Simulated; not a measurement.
# RbZr2Ge4: a trial structure relaxed, part 2 of 4

Where does this trial cell of RbZr2Ge4 go when cell and atoms are let free?

DFT PBE+D3(BJ), scalar-relativistic, plane waves, PAW.

## (3) Rough relaxation on the coarse mesh

Input file input.yaml:

```yaml
crystal:
  lattice:
    - [4.6399328, 0.0, 0.0]
    - [0.0, 4.6399328, 0.0]
    - [0.0, 0.0, 12.81176708]
  atoms:
    - { symbol: Rb, position: [0.0, 0.0, 0.5] }
    - { symbol: Zr, position: [0.0, 0.0, 0.0] }
    - { symbol: Zr, position: [0.5, 0.5, 0.0] }
    - { symbol: Ge, position: [0.5, 0.0, 0.15027737] }
    - { symbol: Ge, position: [0.0, 0.5, 0.84972263] }
    - { symbol: Ge, position: [0.5, 0.5, 0.40316988] }
    - { symbol: Ge, position: [0.5, 0.5, 0.59683012] }
basis:
  ecutwfc: 420
kpoints:
  mp_grid: { grid: [4, 4, 2] }
hamiltonian:
  xc: pbe
  dispersion: d3bj
scf:
  occupations: { method: gaussian, width: 0.1 }
  lower_state_search: "off"
output:
  forces: true
  stress: true
  eigenvalues: true
relax:
  adjacent_minimum: "off"
  f_tol: 0.04
  max_steps: 70
  cell: { stress_tol: 0.4 }
```

On the command line:

```
$ dft run input.yaml --threads 1 --pin off --max-ram 2560MiB --backend cpu --events-out ev --progress --plain --runs-dir out
```

Output:

```text
Warning: RAYON_NUM_THREADS=1 ignored (pool sized by the plan → 1); use --threads N
Engine: dft, x86_64-unknown-linux-gnu
Pseudopotentials: kind: paw
Pseudopotential: Rb, paw, valence charge 9, recommended cutoff 420 eV (normal), Rb.paw
Pseudopotential: Zr, paw, valence charge 12, recommended cutoff 420 eV (normal), Zr.paw
Pseudopotential: Ge, paw, valence charge 14, recommended cutoff 420 eV (normal), Ge.paw
Functional definition: PBE
  parameter kappa = 0.804
  parameter beta = 0.06672455060314922
  exchange = pbe_x(kappa = kappa, mu = beta*pi^2/3)
  correlation = pbe_c(beta = beta)
Crystal: 7 atoms, lattice volume = 275.824 Å³
Basis set: ecut = 420 eV, 5403 PW (Γ), exchange–correlation on 64×64×180 points (8 copies of the dense FFT grid, shifted against one another)
Bands: 54, of which v1, the nominal top of the filled ones, is band 45 counted from 1 (44 counted from 0)
Symmetry: 8 space group operations
Space group: P-4m2 (ITA 115), of the structure as read, at distance tolerance 6.5e-5 Å
k-points: 12 of 32
Non-local potential: Rb, projectors of the file, l = 0: 3, l = 1: 2, l = 2: 2
Non-local potential: Zr, projectors of the file, l = 0: 3, l = 1: 2, l = 2: 2, l = 3: 2
Non-local potential: Ge, projectors of the file, l = 0: 2, l = 1: 2, l = 2: 3, l = 3: 1
PAW form: soft (Blöchl's): semilocal exchange-correlation on the pseudo side does not see the compensation charge
PAW one-centre angular grid: Rb, 110 points (default); XC on 64 Gauss nodes
PAW one-centre angular grid: Zr, 590 points (default); XC on 64 Gauss nodes
PAW one-centre angular grid: Ge, 590 points (default); XC on 64 Gauss nodes
Initial density: superposition of atomic densities (neutral atoms: chi_scale 0, normalization atom), corrected by the library's trained network
Initial wavefunctions: pseudopotential atomic-orbital guess
Functional: x = pbe(κ = 0.804, μ = 0.2195149727645171), c = pbe(β = 0.06672455060314922)
SCF iter   1: F=—  HF=-28811.693141 eV  |F-HF|=—  |Δ(HF+E_count)|=         —  Δρ=4.54e-3  dr2=6.60e-1  ethr=1.77e-3  ⟨swp⟩=6.4  Hψ=2657  notcnv=0
preconditioner: auto → LDOS  [metal: Δε(μ)=0.038 eV  Ē_g=6.001 eV  σ=0.100 eV  W_gap=0.21  n_scr=56 (ndim 8)  ℏωp=12.4 eV  f_vac=0.141  D(μ)=8.64/eV (n_scr^D=56)  β→1.0]
SCF iter   2: F=—  HF=-28811.673300 eV  |F-HF|=—  |Δ(HF+E_count)|=   1.98e-2  Δρ=2.49e-3  dr2=5.44e-2  ethr=7.41e-4  ⟨swp⟩=2.0  Hψ=800  notcnv=0  defer=10
SCF iter   3: F=—  HF=-28811.669042 eV  |F-HF|=—  |Δ(HF+E_count)|=   4.26e-3  Δρ=7.69e-4  dr2=3.91e-3  ethr=6.11e-5  ⟨swp⟩=2.0  Hψ=786  notcnv=0  defer=10
SCF iter   4: F=—  HF=-28811.668611 eV  |F-HF|=—  |Δ(HF+E_count)|=   4.31e-4  Δρ=2.61e-4  dr2=3.41e-4  ethr=4.39e-6  ⟨swp⟩=2.0  Hψ=926  notcnv=0  defer=10
SCF iter   5: F=—  HF=-28811.668603 eV  |F-HF|=—  |Δ(HF+E_count)|=   8.53e-6  Δρ=1.29e-4  dr2=1.19e-4  ethr=3.83e-7  ⟨swp⟩=2.0  Hψ=952  notcnv=0  defer=10
SCF iter   6: F=—  HF=-28811.668586 eV  |F-HF|=—  |Δ(HF+E_count)|=   1.70e-5  Δρ=3.31e-5  dr2=1.61e-5  ethr=1.34e-7  ⟨swp⟩=2.0  Hψ=865  notcnv=0  defer=10
SCF iter   7: F=—  HF=-28811.668784 eV  |F-HF|=—  |Δ(HF+E_count)|=   1.98e-4  Δρ=7.77e-6  dr2=3.34e-7  ethr=1.80e-8  ⟨swp⟩=1.7  Hψ=669  notcnv=0  defer=6
SCF iter   8: F=-28811.668784 eV  HF=-28811.668784 eV  |F-HF|=6.08e-9  |Δ(HF+E_count)|=   2.93e-8  Δρ=2.79e-6  dr2=2.38e-8  ethr=1.12e-10  ⟨swp⟩=9.1  Hψ=2525  notcnv=0
SCF 1 converged in 8 iterations: F = -28811.668784 eV  dr2 = 2.38e-8
relax step   1: F+E_penalty+E_count = -28811.66878356 eV  Δ(F+E_penalty+E_count) = +0.000e0 eV  max|allowed force component| = 1.375e0 eV/Å  Δτ_max = 0.0000 Å  P = -4.619 GPa  Ω = 275.824 Å³  (8 SCF iters, dr2 threshold 1.00e-7 eV, accepted)
Crystal: 7 atoms, lattice volume = 255.059 Å³
Basis set: ecut = 420 eV, 5001 PW (Γ), exchange–correlation on 64×64×180 points (8 copies of the dense FFT grid, shifted against one another)
Initial density: handed on by an earlier stage of this run
Initial wavefunctions: those handed on with the density
SCF iter   1: F=—  HF=-28812.812507 eV  |F-HF|=—  |Δ(HF+E_count)|=         —  Δρ=1.03e-2  dr2=3.67e0  ethr=3.10e-3  ⟨swp⟩=7.8  Hψ=2261  notcnv=0
preconditioner: auto → LDOS  [metal: Δε(μ)=0.039 eV  Ē_g=6.186 eV  σ=0.100 eV  W_gap=0.22  n_scr=56 (ndim 8)  ℏωp=12.9 eV  f_vac=0.131  D(μ)=9.69/eV (n_scr^D=74)  β→1.0]
SCF iter   2: F=—  HF=-28812.687883 eV  |F-HF|=—  |Δ(HF+E_count)|=   1.25e-1  Δρ=3.45e-3  dr2=1.61e-1  ethr=3.10e-3  ⟨swp⟩=2.0  Hψ=819  notcnv=0  defer=4
SCF iter   3: F=—  HF=-28812.683214 eV  |F-HF|=—  |Δ(HF+E_count)|=   4.67e-3  Δρ=2.34e-3  dr2=3.14e-2  ethr=1.81e-4  ⟨swp⟩=3.0  Hψ=1119  notcnv=0  defer=15
SCF iter   4: F=—  HF=-28812.675964 eV  |F-HF|=—  |Δ(HF+E_count)|=   7.25e-3  Δρ=3.85e-4  dr2=1.45e-3  ethr=3.53e-5  ⟨swp⟩=2.0  Hψ=1107  notcnv=0  defer=15
SCF iter   5: F=—  HF=-28812.676023 eV  |F-HF|=—  |Δ(HF+E_count)|=   5.93e-5  Δρ=1.36e-4  dr2=1.29e-4  ethr=1.63e-6  ⟨swp⟩=2.0  Hψ=1021  notcnv=0  defer=15
SCF iter   6: F=—  HF=-28812.676236 eV  |F-HF|=—  |Δ(HF+E_count)|=   2.13e-4  Δρ=4.18e-5  dr2=1.59e-5  ethr=1.45e-7  ⟨swp⟩=2.2  Hψ=1088  notcnv=0  defer=11
SCF iter   7: F=—  HF=-28812.676239 eV  |F-HF|=—  |Δ(HF+E_count)|=   3.00e-6  Δρ=1.69e-5  dr2=2.15e-6  ethr=1.79e-8  ⟨swp⟩=2.0  Hψ=932  notcnv=0  defer=11
SCF iter   8: F=-28812.676239 eV  HF=-28812.676239 eV  |F-HF|=3.15e-8  |Δ(HF+E_count)|=   2.17e-7  Δρ=4.92e-6  dr2=9.29e-8  ethr=7.87e-10  ⟨swp⟩=9.6  Hψ=2439  notcnv=0
SCF 2 converged in 8 iterations: F = -28812.676239 eV  dr2 = 9.29e-8
relax step   2: F+E_penalty+E_count = -28812.67623944 eV  Δ(F+E_penalty+E_count) = -1.007e0 eV  max|allowed force component| = 7.506e-1 eV/Å  Δτ_max = 0.1515 Å  P = -2.434 GPa  Ω = 255.059 Å³  energy of the carried Pulay correction = +1.484e-3 eV  (8 SCF iters, dr2 threshold 7.00e-7 eV, accepted)
Crystal: 7 atoms, lattice volume = 242.071 Å³
Basis set: ecut = 420 eV, 4719 PW (Γ), exchange–correlation on 64×64×180 points (8 copies of the dense FFT grid, shifted against one another)
iter 1 solved again at ethr=2.81e-3 eV; its pass at ethr=3.10e-3 eV (dr2=2.50e0 eV) is discarded
SCF iter   1: F=—  HF=-28813.319454 eV  |F-HF|=—  |Δ(HF+E_count)|=         —  Δρ=9.38e-3  dr2=2.50e0  ethr=2.81e-3  ⟨swp⟩=1.0  Hψ=3070  notcnv=0
preconditioner: auto → LDOS  [metal: Δε(μ)=0.099 eV  Ē_g=6.359 eV  σ=0.100 eV  W_gap=0.49  n_scr=56 (ndim 8)  ℏωp=13.3 eV  f_vac=0.122  D(μ)=7.46/eV (n_scr^D=56)  β→1.0]
SCF iter   2: F=—  HF=-28813.209607 eV  |F-HF|=—  |Δ(HF+E_count)|=   1.10e-1  Δρ=3.32e-3  dr2=4.91e-2  ethr=2.81e-3  ⟨swp⟩=2.1  Hψ=747  notcnv=0
SCF iter   3: F=—  HF=-28813.204151 eV  |F-HF|=—  |Δ(HF+E_count)|=   5.46e-3  Δρ=1.78e-3  dr2=3.92e-2  ethr=5.51e-5  ⟨swp⟩=2.0  Hψ=1236  notcnv=0  defer=10
SCF iter   4: F=—  HF=-28813.200037 eV  |F-HF|=—  |Δ(HF+E_count)|=   4.11e-3  Δρ=3.62e-4  dr2=8.22e-4  ethr=4.41e-5  ⟨swp⟩=2.0  Hψ=921  notcnv=0  defer=10
SCF iter   5: F=—  HF=-28813.200053 eV  |F-HF|=—  |Δ(HF+E_count)|=   1.66e-5  Δρ=1.75e-4  dr2=9.88e-5  ethr=9.24e-7  ⟨swp⟩=2.0  Hψ=938  notcnv=0  defer=10
SCF iter   6: F=—  HF=-28813.200248 eV  |F-HF|=—  |Δ(HF+E_count)|=   1.95e-4  Δρ=5.75e-5  dr2=1.97e-5  ethr=1.11e-7  ⟨swp⟩=2.0  Hψ=937  notcnv=0  defer=10
SCF iter   7: F=—  HF=-28813.200252 eV  |F-HF|=—  |Δ(HF+E_count)|=   4.07e-6  Δρ=2.04e-5  dr2=6.03e-6  ethr=2.21e-8  ⟨swp⟩=2.0  Hψ=937  notcnv=0  defer=10
SCF iter   8: F=-28813.200252 eV  HF=-28813.200252 eV  |F-HF|=1.26e-7  |Δ(HF+E_count)|=   6.48e-8  Δρ=6.75e-6  dr2=1.33e-7  ethr=7.87e-10  ⟨swp⟩=8.1  Hψ=2883  notcnv=0
SCF 3 converged in 8 iterations: F = -28813.200252 eV  dr2 = 1.33e-7
relax step   3: F+E_penalty+E_count = -28813.20025216 eV  Δ(F+E_penalty+E_count) = -5.240e-1 eV  max|allowed force component| = 3.904e-1 eV/Å  Δτ_max = 0.0894 Å  P = -0.473 GPa  Ω = 242.071 Å³  energy of the carried Pulay correction = +2.472e-3 eV  (8 SCF iters, dr2 threshold 7.00e-7 eV, accepted)
[... from here on, the SCF cycles and remarks between the steps are left out ...]
relax step   4: F+E_penalty+E_count = -28813.75533198 eV  Δ(F+E_penalty+E_count) = -5.551e-1 eV  max|allowed force component| = 6.694e-1 eV/Å  Δτ_max = 0.0651 Å  P = -0.572 GPa  Ω = 234.137 Å³  energy of the carried Pulay correction = +3.101e-3 eV  (7 SCF iters, dr2 threshold 7.00e-7 eV, accepted)
relax step   5: F+E_penalty+E_count = -28814.41266036 eV  Δ(F+E_penalty+E_count) = -6.573e-1 eV  max|allowed force component| = 1.023e0 eV/Å  Δτ_max = 0.0766 Å  P = -0.866 GPa  Ω = 224.948 Å³  energy of the carried Pulay correction = +3.855e-3 eV  (7 SCF iters, dr2 threshold 7.00e-7 eV, accepted)
relax step   6: F+E_penalty+E_count = -28815.10196314 eV  Δ(F+E_penalty+E_count) = -6.893e-1 eV  max|allowed force component| = 1.339e0 eV/Å  Δτ_max = 0.0913 Å  P = -0.864 GPa  Ω = 214.392 Å³  energy of the carried Pulay correction = +4.755e-3 eV  (7 SCF iters, dr2 threshold 7.00e-7 eV, accepted)
relax step   7: F+E_penalty+E_count = -28815.83433153 eV  Δ(F+E_penalty+E_count) = -7.324e-1 eV  max|allowed force component| = 1.376e0 eV/Å  Δτ_max = 0.1349 Å  P = -0.776 GPa  Ω = 202.307 Å³  energy of the carried Pulay correction = +5.835e-3 eV  (7 SCF iters, dr2 threshold 7.00e-7 eV, accepted)
relax step   8: F+E_penalty+E_count = -28816.48425714 eV  Δ(F+E_penalty+E_count) = -6.499e-1 eV  max|allowed force component| = 1.045e0 eV/Å  Δτ_max = 0.1750 Å  P = +0.146 GPa  Ω = 189.454 Å³  energy of the carried Pulay correction = +7.045e-3 eV  (8 SCF iters, dr2 threshold 7.00e-7 eV, accepted)
relax step   9: F+E_penalty+E_count = -28816.83145753 eV  Δ(F+E_penalty+E_count) = -3.472e-1 eV  max|allowed force component| = 2.817e-1 eV/Å  Δτ_max = 0.1995 Å  P = +1.976 GPa  Ω = 179.303 Å³  energy of the carried Pulay correction = +8.049e-3 eV  (7 SCF iters, dr2 threshold 7.00e-7 eV, accepted)
relax step  10: F+E_penalty+E_count = -28816.86752354 eV  Δ(F+E_penalty+E_count) = -3.607e-2 eV  max|allowed force component| = 4.352e-2 eV/Å  Δτ_max = 0.0332 Å  P = +0.193 GPa  Ω = 183.748 Å³  energy of the carried Pulay correction = +7.604e-3 eV  (6 SCF iters, dr2 threshold 7.00e-7 eV, accepted)
relax step  11: F+E_penalty+E_count = -28816.86892667 eV  Δ(F+E_penalty+E_count) = -1.403e-3 eV  max|allowed force component| = 1.982e-2 eV/Å  Δτ_max = 0.0088 Å  P = +0.009 GPa  Ω = 184.080 Å³  energy of the carried Pulay correction = +7.571e-3 eV  (5 SCF iters, dr2 threshold 1.18e-7 eV, accepted)
Basis set: ecut = 420 eV, 3623 PW (Γ), exchange–correlation on 72×72×108 points (8 copies of the dense FFT grid, shifted against one another)
Initial wavefunctions: pseudopotential atomic-orbital guess (no wavefunctions were taken with the density)
iter 1 solved again at ethr=2.29e-7 eV; its pass at ethr=3.10e-3 eV (dr2=2.04e-4 eV) is discarded
SCF iter   1: F=—  HF=-28816.841799 eV  |F-HF|=—  |Δ(HF+E_count)|=         —  Δρ=9.02e-4  dr2=7.36e-5  ethr=2.29e-7  ⟨swp⟩=3.0  Hψ=4588  notcnv=0
preconditioner: auto → LDOS  [metal: Δε(μ)=0.025 eV  Ē_g=7.131 eV  σ=0.100 eV  W_gap=0.14  n_scr=38 (ndim 8)  ℏωp=15.2 eV  f_vac=0.024  D(μ)=4.06/eV (n_scr^D=20)  β→1.0]
SCF iter   2: F=—  HF=-28816.866967 eV  |F-HF|=—  |Δ(HF+E_count)|=   2.52e-2  Δρ=1.07e-4  dr2=4.77e-5  ethr=8.27e-8  ⟨swp⟩=2.9  Hψ=1167  notcnv=0
SCF iter   3: F=—  HF=-28816.866879 eV  |F-HF|=—  |Δ(HF+E_count)|=   8.80e-5  Δρ=6.26e-5  dr2=5.92e-6  ethr=5.36e-8  ⟨swp⟩=2.0  Hψ=1075  notcnv=0
SCF iter   4: F=—  HF=-28816.867063 eV  |F-HF|=—  |Δ(HF+E_count)|=   1.84e-4  Δρ=2.58e-5  dr2=1.45e-6  ethr=6.65e-9  ⟨swp⟩=2.0  Hψ=1075  notcnv=0
SCF iter   5: F=—  HF=-28816.867066 eV  |F-HF|=—  |Δ(HF+E_count)|=   3.06e-6  Δρ=6.04e-6  dr2=1.38e-7  ethr=1.63e-9  ⟨swp⟩=2.0  Hψ=1075  notcnv=0
SCF iter   6: F=—  HF=-28816.867066 eV  |F-HF|=—  |Δ(HF+E_count)|=   5.98e-8  Δρ=1.31e-6  dr2=6.32e-9  ethr=1.55e-10  ⟨swp⟩=2.0  Hψ=1076  notcnv=0
SCF iter   7: F=-28816.867066 eV  HF=-28816.867066 eV  |F-HF|=1.20e-10  |Δ(HF+E_count)|=   3.43e-9  Δρ=4.15e-7  dr2=4.56e-10  ethr=5.03e-12  ⟨swp⟩=4.2  Hψ=1989  notcnv=0
SCF 12 converged in 7 iterations: F = -28816.867066 eV  dr2 = 4.56e-10
relax step  12: F+E_penalty+E_count = -28816.86706648 eV  Δ(F+E_penalty+E_count) = +1.860e-3 eV  max|allowed force component| = 1.980e-2 eV/Å  Δτ_max = 0.0000 Å  P = +0.012 GPa  Ω = 184.080 Å³  stress off target by 9.81e-2 GPa  SCF on the basis re-selected at this cell (its energy is not comparable with the rows above)  (7 SCF iters)
basis re-selected at this cell: Δ(F+E_penalty+E_count) = +1.860e-3 eV, ΔP = +0.004 GPa vs the last step (what re-selecting the basis moved, of the pressure what is left beyond the Pulay correction that the steps carried, after the strain that the cell walked since its last selection, with what the two solves' SCF thresholds leave and, on support functions, any second-order correction that the steps lacked; it is no measure of the basis error at this ecutwfc). The dense FFT grid was sized anew with the basis: this SCF ran on 36×36×54 points, the steps before it on 32×32×90, so part of this shift can come from that change (see relax.cell in the input reference). This SCF's stress stands 9.81e-2 GPa from its target on what of the cell is left free (relax.cell.stress_tol is 4.00e-1 GPa) and its largest allowed force component is 1.98e-2 eV/Å (relax.f_tol is 4.00e-2 eV/Å): within both
SCF converged after 7 iterations
Free energy (F): -28816.867066 eV
Harris-Foulkes:  -28816.867066 eV  (|F-HF|=1.20e-10)
Internal energy: -28816.846803 eV  (E = F + TS)
E sigma→0 (E₀):  -28816.856935 eV
Entropy (-TS):   -0.020264 eV (-2.895 meV/atom)
Fermi energy:    8.675841 eV
--- Per-component energies (eV) ---
  E_band       = -936.507003
  E_kinetic    = 1303.941219
  E_local      = -12904.367083  (includes V_loc(G=0)·N_el)
  E_nonlocal   = 2001.945502
  E_hartree    = 5438.466397
  E_xc         = -756.320430
  E_vxc        = -777.149832  (∫ρ·V_xc dr)
  E_paw        = -16599.050932  (= ΣΔE_a)
  E_vpaw       = -1437.811906  (= ΣTr[D̂ρ^β])
  E_aug_tail   = 0.001353  (compensation charges beyond the density's cutoff)
  E_ewald      = -7299.233402
  E_disp       = -2.229426  (pairwise vdW)
  E_smearing   = -0.020264  (= −TS)
  E_closure    = 0.000000  (closes the sum)
  Σ components = -28816.867066   (vs F -28816.867066, Δ=0.00e0)
--- Forces (eV/Å), atoms counted from 1 ---
  atom   1  Rb    -0.00000000    -0.00000000     0.00000000
  atom   2  Zr     0.00000000     0.00000000    -0.00000000
  atom   3  Zr    -0.00000000    -0.00000000     0.00000000
  atom   4  Ge     0.00000000     0.00000000    -0.01980381
  atom   5  Ge     0.00000000     0.00000000     0.01980381
  atom   6  Ge    -0.00000000    -0.00000000    -0.00693978
  atom   7  Ge    -0.00000000    -0.00000000     0.00693978
  max |Σ_I F_I| component: 1.04e-16 eV/Å
--- Stress (GPa, compression-positive) ---
       -0.030758      -0.000000      -0.000000
       -0.000000      -0.030758       0.000000
       -0.000000       0.000000       0.098071
  P = ⅓ Tr σ = 0.0122 GPa (0.122 kbar)
--- Band table (eV; the first three rows and the last of 12) ---
  k-point 0: bands = ["-40.5438", "-40.2910", "-18.7857", "-18.5676", "-18.5657", "-18.5657", "-18.3283", "-18.2542", "-18.2542", "-16.0312", "-15.9424", "-15.9424", "-15.9315", "-15.9249", "-15.9146", "-15.9131", "-15.8481", "-15.8481", "-15.7802", "-15.1551", "-15.1446", "-15.1427", "-15.1427", "-15.1008", "-15.0987", "-15.0965", "-15.0965", "-15.0962", "-15.0907", "-2.6459", "-2.4848", "-2.4848", "-1.7876", "-0.1341", "0.7784", "2.9392", "5.6403", "5.6887", "5.6887", "6.7190", "6.7190", "7.0940", "7.6794", "7.6899", "9.1661", "9.1661", "9.5751", "10.3629", "10.9250", "10.9250", "11.5098", "11.6160", "11.6160", "11.8172"]
  k-point 1: bands = ["-40.5438", "-40.2910", "-18.7869", "-18.5693", "-18.5657", "-18.5657", "-18.3269", "-18.2542", "-18.2542", "-16.0067", "-15.9435", "-15.9435", "-15.9319", "-15.9249", "-15.9146", "-15.9113", "-15.8470", "-15.8470", "-15.8043", "-15.1551", "-15.1445", "-15.1427", "-15.1427", "-15.1008", "-15.0987", "-15.0965", "-15.0965", "-15.0962", "-15.0908", "-2.6920", "-2.4852", "-2.4852", "-1.4096", "-0.8429", "1.2940", "2.5918", "5.6006", "5.6006", "6.0257", "6.9272", "6.9272", "7.0819", "7.6811", "8.5216", "9.1538", "9.1538", "9.5007", "9.6602", "10.3880", "10.3880", "11.4792", "11.9024", "12.1094", "12.1094"]
  k-point 2: bands = ["-40.5428", "-40.2918", "-18.7818", "-18.5676", "-18.5411", "-18.5376", "-18.3267", "-18.2881", "-18.2842", "-16.0313", "-15.9426", "-15.9424", "-15.9315", "-15.9250", "-15.9146", "-15.9130", "-15.8485", "-15.8482", "-15.7801", "-15.1539", "-15.1481", "-15.1451", "-15.1429", "-15.1047", "-15.0989", "-15.0972", "-15.0965", "-15.0942", "-15.0911", "-2.7054", "-2.6071", "-2.4732", "-1.3900", "-0.0272", "0.7974", "2.6544", "5.2251", "5.7231", "5.7595", "6.1826", "6.8005", "7.5828", "7.9370", "8.3949", "8.4698", "8.7351", "9.7856", "10.3101", "10.3243", "10.5237", "11.2707", "11.5844", "11.5998", "12.6226"]
  k-point 11: bands = ["-40.5417", "-40.2924", "-18.7753", "-18.5989", "-18.5989", "-18.5643", "-18.3210", "-18.2363", "-18.2363", "-16.0063", "-15.9448", "-15.9448", "-15.9323", "-15.9243", "-15.9146", "-15.9117", "-15.8471", "-15.8471", "-15.8036", "-15.1571", "-15.1548", "-15.1457", "-15.1457", "-15.1109", "-15.1077", "-15.0956", "-15.0956", "-15.0914", "-15.0914", "-2.6150", "-2.6150", "-2.5399", "-0.7201", "0.5869", "0.5869", "0.9861", "5.4559", "5.9387", "6.4550", "6.5041", "6.5041", "7.2504", "7.6910", "7.6910", "8.9927", "9.1134", "9.4828", "9.4828", "9.6931", "10.1270", "10.6706", "10.6706", "12.7164", "12.7697"]
--- Relaxed structure (11 steps of the walk, 11 accepted, 1 SCFs on fresh bases) ---
  F+E_penalty+E_count = -28816.86706648 eV   max|allowed force component| = 1.980e-2 eV/Å   (the final SCF, on the basis selected at the relaxed cell)
  cell:  # Å, volume = 184.0805 Å³
    - [4.8425850145095035, -2.745604850217215e-34, 1.4706145978975957e-32]
    - [-2.745604850217215e-34, 4.8425850145095035, 0.0]
    - [4.060656157070174e-32, 0.0, 7.849702097236778]
  atoms:
    - { symbol: Rb, position: [3.887641955839416e-34, -3.2944368572595385e-83, 0.49999999999999994] }
    - { symbol: Zr, position: [-1.5828521252040172e-33, 5.88549367819168e-85, -1.2379501456887647e-18] }
    - { symbol: Zr, position: [0.5, 0.5, -1.2379501456887647e-18] }
    - { symbol: Ge, position: [0.5, -7.812235977181421e-68, 0.16432196167235058] }
    - { symbol: Ge, position: [-5.088400767747859e-34, 0.5, 0.8356780383276494] }
    - { symbol: Ge, position: [0.5, 0.5, 0.342422110448567] }
    - { symbol: Ge, position: [0.5, 0.5, 0.657577889551433] }
```

Run time: 4.9 min. Hardware: 1 thread of Intel Xeon at 2.50GHz (Skylake/Cascade Lake), shared host; peak memory 0.55 GiB.

The steps of the relaxation:

```csv
step,E - E(step 1) (eV/cell),largest force component (eV/Å),pressure (GPa),volume (Å³)
1,0.0000,1.3753,-4.62,275.82
2,-1.0075,0.7506,-2.43,255.06
3,-1.5315,0.3904,-0.47,242.07
4,-2.0865,0.6694,-0.57,234.14
5,-2.7439,1.0227,-0.87,224.95
6,-3.4332,1.3393,-0.86,214.39
7,-4.1655,1.3762,-0.78,202.31
8,-4.8155,1.0447,0.15,189.45
9,-5.1627,0.2817,1.98,179.30
10,-5.1987,0.0435,0.19,183.75
11,-5.2001,0.0198,0.01,184.08
12,-5.1983,0.0198,0.01,184.08
```

Step 1 is the start. Step 12 repeats the geometry before it on a plane-wave basis chosen anew for that cell, so its energy need not be comparable with the rows above.

|  | before | after | change |
| --- | --- | --- | --- |
| a (Å) | 4.640 | 4.843 | +4.4 % |
| b (Å) | 4.640 | 4.843 | +4.4 % |
| c (Å) | 12.812 | 7.850 | -38.7 % |
| volume (Å³/atom) | 39.40 | 26.30 | -33.3 % |
| shortest distance (Å) | 2.481 | 2.474 | -0.3 % |
| space group (0.01 Å) | P-4m2 | P-4m2 | same |

Forces and stress were held to the start's 8 operations: a distortion of lower symmetry was not tested.

(Part 2 of 4 ends here.)
